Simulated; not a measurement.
# Ti8C5: one candidate structure

Where does Ti8C5 go from the start given, structure listed in a database for this formula (R-3m, No. 166)?

Computed with an electronic-structure code (DFT PBE, scalar-relativistic, plane waves, PAW, unless a step's input says otherwise).

The structure is trigonal, space group R-3m (No. 166). Conventional cell: a = 6.128 Å, b = 6.128 Å, c = 14.840 Å, α = 90.00°, β = 90.00°, γ = 120.00°. Around Ti (site symmetry m) lie 4 C at 2.10 to 2.16 Å. Ti (site symmetry 3m) is surrounded by 3 C at 2.11 Å. Around C (site symmetry 2/m) lie 6 Ti at 2.10 to 2.11 Å. C (site symmetry -3m) has 6 Ti at 2.16 Å as nearest neighbours.

Coordinates:

```xyz
13
Lattice="3.0642 1.7691 4.9466 -3.0642 1.7691 4.9466 0.0000 -3.5382 4.9466" Properties=species:S:1:pos:R:3 pbc="T T T"
Ti   -1.5734    0.9084    6.2453
Ti    0.0000   -1.8168    6.2453
Ti    1.5734    0.9084    6.2453
Ti   -1.5734   -0.9084    8.5944
Ti    1.5734   -0.9084    8.5944
Ti    0.0000    1.8168    8.5944
Ti    0.0000    0.0000    3.6296
Ti    0.0000    0.0000   11.2101
C     0.0000   -1.7691    2.4733
C     1.5321    0.8846    2.4733
C    -1.5321    0.8846    2.4733
C     0.0000    0.0000    7.4199
C     0.0000    0.0000    0.0000
```

The structure above is the start of the run; the results belong to its end.

Formation energies count from the elements, computed with the same settings in runs not shown here.

```
                          quantity                                                                        value
               cell (conventional)  a = 6.133 Å, b = 6.133 Å, c = 14.874 Å, α = 90.00°, β = 90.00°, γ = 120.00°
                       space group                                                               R-3m (No. 166)
                            volume                                                                12.42 Å³/atom
                   gap on the mesh                                                                 none (metal)
formation energy from the elements                                                               -0.744 eV/atom
```

The space group stayed R-3m, and from the first guess the volume went from 12.38 to 12.42 Å³/atom. With -0.74 eV/atom it lies under the elements, which doesn't yet make it stable against other compounds of them.

**Question.** Which input and command would start the relaxation behind these results?

A: The one used for the relaxation. It is one of several that fit.

input.yaml

```yaml
crystal:
  lattice:
    - [3.0642021115, 1.7691179139, 4.9465676717]
    - [-3.0642021115, 1.7691179139, 4.9465676717]
    - [0.0, -3.5382358279, 4.9465676717]
  atoms:
    - { symbol: Ti, position: [0.24968831, 0.76317164, 0.24968831] }
    - { symbol: Ti, position: [0.24968831, 0.24968831, 0.76317164] }
    - { symbol: Ti, position: [0.76317164, 0.24968831, 0.24968831] }
    - { symbol: Ti, position: [0.23682836, 0.75031169, 0.75031169] }
    - { symbol: Ti, position: [0.75031169, 0.23682836, 0.75031169] }
    - { symbol: Ti, position: [0.75031169, 0.75031169, 0.23682836] }
    - { symbol: Ti, position: [0.24458575, 0.24458575, 0.24458575] }
    - { symbol: Ti, position: [0.75541425, 0.75541425, 0.75541425] }
    - { symbol: C, position: [0.0, 0.0, 0.5] }
    - { symbol: C, position: [0.5, 0.0, 0.0] }
    - { symbol: C, position: [0.0, 0.5, 0.0] }
    - { symbol: C, position: [0.5, 0.5, 0.5] }
    - { symbol: C, position: [0.0, 0.0, 0.0] }
basis:
  ecutwfc: 420
kpoints:
  mp_grid: { grid: [6, 6, 6] }
hamiltonian:
  xc: pbe
scf:
  occupations: { method: gaussian, width: 0.1 }
output:
  forces: true
  stress: true
  eigenvalues: true
relax:
  adjacent_minimum: "off"
  f_tol: 0.01
  max_steps: 80
  cell: { stress_tol: 0.05 }
```

Started as:

```console
dft run input.yaml --threads 1 --pin off --max-ram 2560MiB --backend cpu --events-out ev --progress --plain --runs-dir out
```

Wall times with 13 atoms in the input: PBE single point, 15 s; PBE cell relaxation, 97 s. They ran on one thread of Intel Xeon 6975P-C (Granite Rapids). This isn't a like-for-like benchmark. The hosts were shared, so the times are rough. The program was a development build.
